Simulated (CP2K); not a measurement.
# C2H2AlCl (SMILES Cl[C]1=[CH][AlH]1): AM1

Aim: the energy difference between two shapes of C2H2AlCl at AM1, from 2 runs. 

The results are computed with CP2K 2026.2.

4 further runs of the same task are left out: 1 that didn't finish, 3 set aside as unsound or not needed.

## 1. The system as given

C2H2AlCl: 6 atoms, total charge 0, spin state singlet. SMILES: `Cl[C]1=[CH][AlH]1`. Geometry: a GFN2-xTB relaxation, a rough one for these elements and not checked as a minimum.

Bond lengths: Cl1–C2 1.739 Å, C2–C3 1.387 Å, C2–Al4 1.950 Å, C3–Al4 1.932 Å, C3–H5 1.086 Å, Al4–H6 1.558 Å. Angles: Cl1–C2–C3 122.2°, Cl1–C2–Al4 169.4°, C3–C2–Al4 68.4°, C2–C3–Al4 69.7°, C2–Al4–C3 41.9°, C2–C3–H5 126.9°, Al4–C3–H5 163.4°, C2–Al4–H6 157.7°, C3–Al4–H6 160.4°.

## 2. Energy and gradient at AM1

Input file molecule.xyz:

```xyz
6

Cl    -0.524760    -2.446830     0.130540
C     -0.365190    -0.719360     0.009100
C      0.855270    -0.077900     0.160360
Al    -0.537260     1.211160    -0.205110
H      1.814970    -0.543190     0.366170
H     -1.243030     2.576130    -0.461070
```

Input file job.inp:

```
&GLOBAL
   PROJECT job
   RUN_TYPE ENERGY_FORCE
   PRINT_LEVEL MEDIUM
&END GLOBAL

&FORCE_EVAL
   METHOD QUICKSTEP
   &DFT
      # Quickstep
      &QS
         METHOD AM1
         EPS_DEFAULT 1.0E-10
         &SE
            &COULOMB
               CUTOFF [angstrom] 50
               RC_RANGE [angstrom] 0
            &END COULOMB
            &EXCHANGE
               CUTOFF [angstrom] 50
               RC_RANGE [angstrom] 0
            &END EXCHANGE
         &END SE
      &END QS
      # no periodic images
      &POISSON
         PERIODIC NONE
         POISSON_SOLVER ANALYTIC
      &END POISSON
      &SCF
         SCF_GUESS ATOMIC
         EPS_SCF 1.0E-06
         MAX_SCF 40
         &OT
            MINIMIZER DIIS
            PRECONDITIONER FULL_ALL
         &END OT
         &OUTER_SCF
            EPS_SCF 1.0E-06
            MAX_SCF 10
         &END OUTER_SCF
      &END SCF
      &PRINT
         &MOMENTS
            PERIODIC F
            REFERENCE COM
            MAX_MOMENT 1
         &END MOMENTS
         &MO_CUBES
            NLUMO 3
            NHOMO -1
            WRITE_CUBE F
         &END MO_CUBES
         &HIRSHFELD OFF
         &END HIRSHFELD
      &END PRINT
   &END DFT
   # atoms, cell and kinds
   &SUBSYS
      # box in angstrom
      &CELL
         ABC 19.1 21 16.8
         PERIODIC NONE
      &END CELL
      &TOPOLOGY
         COORD_FILE_NAME molecule.xyz
         COORD_FILE_FORMAT XYZ
         &CENTER_COORDINATES
         &END CENTER_COORDINATES
      &END TOPOLOGY
   &END SUBSYS
   &PRINT
      &FORCES ON
      &END FORCES
   &END PRINT
&END FORCE_EVAL
```

Command:

```bash
$ OMP_NUM_THREADS=1 cp2k.psmp job.inp > job.out
```

Standard output:

```text
CP2K| version string:                                       CP2K version 2026.2
[...]
 GLOBAL| Method name                                                        CP2K
[...]
 GLOBAL| Run type                                                   ENERGY_FORCE
[...]
                             - Atoms:                                          6
[...]
                             - Spherical basis functions:                     18
[...]
 Number of electrons:                                                         20
[...]
     1 OT DIIS     0.15E+00    0.0     0.38953034       -22.0945070656 -2.21E+01
[...]
     6 OT DIIS     0.15E+00    0.0     0.00000027       -25.8627950958 -6.14E-11
  *** SCF run converged in     6 steps ***
  Core-core repulsion energy [eV]:                            881.26744143965107
  Core Hamiltonian energy [eV]:                             -1117.48037370045472
  Two-electron integral energy [eV]:                         -935.09902538839162
  Electronic energy [eV]:                                   -1585.02988639465048
  Total energy [eV]:                                         -703.76244495499941
  Atomic reference energy [eV]:                               707.08752078800296
  Heat of formation [kcal/mol]:                                76.67807636685899
[...]
 SE_DIPOLE| Moment [Debye]          0.04809417      -2.31148576       0.23082283
 SE_DIPOLE| Derivative [a.u.]       0.00000000       0.00000000       0.00000000
 *** WARNING in qs_scf_post_se.F:140 :: Printing of MO cube files not ***
 *** implemented for Semi-Empirical method.                           ***
 ENERGY| Total FORCE_EVAL ( QS ) energy [hartree]            -25.862795095793352
 FORCES| Atomic forces [hartree/bohr]
 FORCES|   Atom     x               y               z               |f|
 FORCES|      1 -6.66916613E-03  3.77713302E-02 -4.17974504E-03   3.85826571E-02
 FORCES|      2  3.20238573E-02  4.34329274E-02  5.95806004E-04   5.39657447E-02
 FORCES|      3 -8.25917000E-02  2.35703521E-02 -1.67407786E-02   8.75054517E-02
 FORCES|      4  4.00771835E-02 -8.27417258E-02  1.49523561E-02   9.31447625E-02
 FORCES|      5  1.53487368E-03  1.02535580E-02 -5.33869784E-04   1.03815367E-02
 FORCES|      6  1.56249516E-02 -3.22864417E-02  5.90623126E-03   3.63515750E-02
 FORCES| Sum     8.46545056E-16 -1.94289029E-16  1.31838984E-16
 FORCES| Total atomic force                                       8.78503430E-16
[...]
```

Wall time 1.8 s (1 thread of AMD EPYC 7R43 (Zen 3), shared host); peak memory 0.18 GiB.

## 3. The distorted shape

Edit molecule.xyz of step 2 so:

```diff
@@ -4,3 +4,3 @@
 C     -0.365190    -0.719360     0.009100
-C      0.855270    -0.077900     0.160360
+C      1.133743    -0.335681     0.233445
 Al    -0.537260     1.211160    -0.205110
```

Input file run.inp:

```
&FORCE_EVAL
    METHOD QUICKSTEP
    &DFT
        CHARGE 0
        MULTIPLICITY 1
        ! Quickstep
        &QS
            METHOD AM1
            EPS_DEFAULT 1.0E-10
            &SE
                &COULOMB
                    CUTOFF [angstrom] 50
                    RC_RANGE [angstrom] 0
                &END COULOMB
                &EXCHANGE
                    CUTOFF [angstrom] 50
                    RC_RANGE [angstrom] 0
                &END EXCHANGE
            &END SE
        &END QS
        ! isolated system
        &POISSON
            PERIODIC NONE
            POISSON_SOLVER ANALYTIC
        &END POISSON
        &SCF
            SCF_GUESS ATOMIC
            EPS_SCF 1.0E-06
            MAX_SCF 40
            &OT ON
                MINIMIZER DIIS
                PRECONDITIONER FULL_ALL
            &END OT
            &OUTER_SCF
                EPS_SCF 1.0E-06
                MAX_SCF 10
            &END OUTER_SCF
        &END SCF
        ! extra output
        &PRINT
            &MOMENTS
                PERIODIC F
                REFERENCE COM
                MAX_MOMENT 1
            &END MOMENTS
            &MO_CUBES
                NLUMO 3
                NHOMO -1
                WRITE_CUBE F
            &END MO_CUBES
            &HIRSHFELD OFF
            &END HIRSHFELD
        &END PRINT
    &END DFT
    &SUBSYS
        ! vacuum box
        &CELL
            ABC [angstrom] 19.1 21 16.8
            PERIODIC NONE
        &END CELL
        &TOPOLOGY
            COORD_FILE_NAME molecule.xyz
            COORD_FILE_FORMAT XYZ
            &CENTER_COORDINATES
            &END CENTER_COORDINATES
        &END TOPOLOGY
    &END SUBSYS
    &PRINT
        &FORCES ON
        &END FORCES
    &END PRINT
&END FORCE_EVAL

&GLOBAL
    PROJECT_NAME run
    RUN_TYPE ENERGY_FORCE
    PRINT_LEVEL MEDIUM
&END GLOBAL
```

Command:

```bash
$ OMP_NUM_THREADS=1 cp2k.psmp run.inp > run.out
```

Standard output:

```text
CP2K| version string:                                       CP2K version 2026.2
[...]
 GLOBAL| Method name                                                        CP2K
[...]
 GLOBAL| Run type                                                   ENERGY_FORCE
[...]
                             - Atoms:                                          6
[...]
                             - Spherical basis functions:                     18
[...]
 Number of electrons:                                                         20
[...]
     1 OT DIIS     0.15E+00    0.0     0.38776231       -21.8644544504 -2.19E+01
[...]
     7 OT DIIS     0.15E+00    0.0     0.00000034       -25.6397554221 -7.65E-11
  *** SCF run converged in     7 steps ***
  Core-core repulsion energy [eV]:                            874.62985120941369
  Core Hamiltonian energy [eV]:                             -1116.10604828123132
  Two-electron integral energy [eV]:                         -912.43405941439391
  Electronic energy [eV]:                                   -1572.32307798842839
  Total energy [eV]:                                         -697.69322677901471
  Atomic reference energy [eV]:                               707.08752078800296
  Heat of formation [kcal/mol]:                               216.63758350535167
[...]
 SE_DIPOLE| Moment [Debye]          0.22803729      -2.60427026       0.28990773
 SE_DIPOLE| Derivative [a.u.]       0.00000000       0.00000000       0.00000000
 *** WARNING in qs_scf_post_se.F:140 :: Printing of MO cube files not ***
 *** implemented for Semi-Empirical method.                           ***
 ENERGY| Total FORCE_EVAL ( QS ) energy [hartree]            -25.639755422107317
 FORCES| Atomic forces [hartree/bohr]
 FORCES|   Atom     x               y               z               |f|
 FORCES|      1 -1.67396912E-02  3.06842816E-02 -5.40008386E-03   3.53681114E-02
 FORCES|      2  1.60400788E-01  5.88102528E-02  2.15994478E-02   1.72202192E-01
 FORCES|      3 -6.77079665E-01  1.77949209E-01 -1.30973167E-01   7.12219604E-01
 FORCES|      4  3.22636071E-02 -7.99187728E-02  1.32724837E-02   8.72015448E-02
 FORCES|      5  4.86442265E-01 -1.55200333E-01  9.57413963E-02   5.19499409E-01
 FORCES|      6  1.47126953E-02 -3.23246375E-02  5.75992335E-03   3.59794706E-02
 FORCES| Sum    -2.91433544E-16  1.94289029E-16  2.08166817E-17
 FORCES| Total atomic force                                       3.50877574E-16
[...]
```

Run time: 1.9 s. Hardware: 1 thread of AMD EPYC 7R43 (Zen 3), shared host; peak memory 0.18 GiB.

## 4. What came out

Level: AM1.

```
                                                  quantity           value
                                 first shape: total energy    -25.86280 Eh
                                first shape: dipole moment          2.32 D
    first shape: heat of formation at this unrelaxed shape   76.7 kcal/mol
                     first shape: largest force on an atom      4.790 eV/Å
                             distorted shape: total energy    -25.63976 Eh
                            distorted shape: dipole moment          2.63 D
distorted shape: heat of formation at this unrelaxed shape  216.6 kcal/mol
                 distorted shape: largest force on an atom     36.624 eV/Å
                    energy change with the atoms displaced        6.069 eV
```

**Reading.** With the atoms displaced the energy rises by 6.07 eV (140 kcal/mol). The first shape isn't relaxed at this level, so the change isn't measured from a minimum. The largest force (first shape) is 4.79 eV/Å: the shape isn't a stationary point for this species at this level.
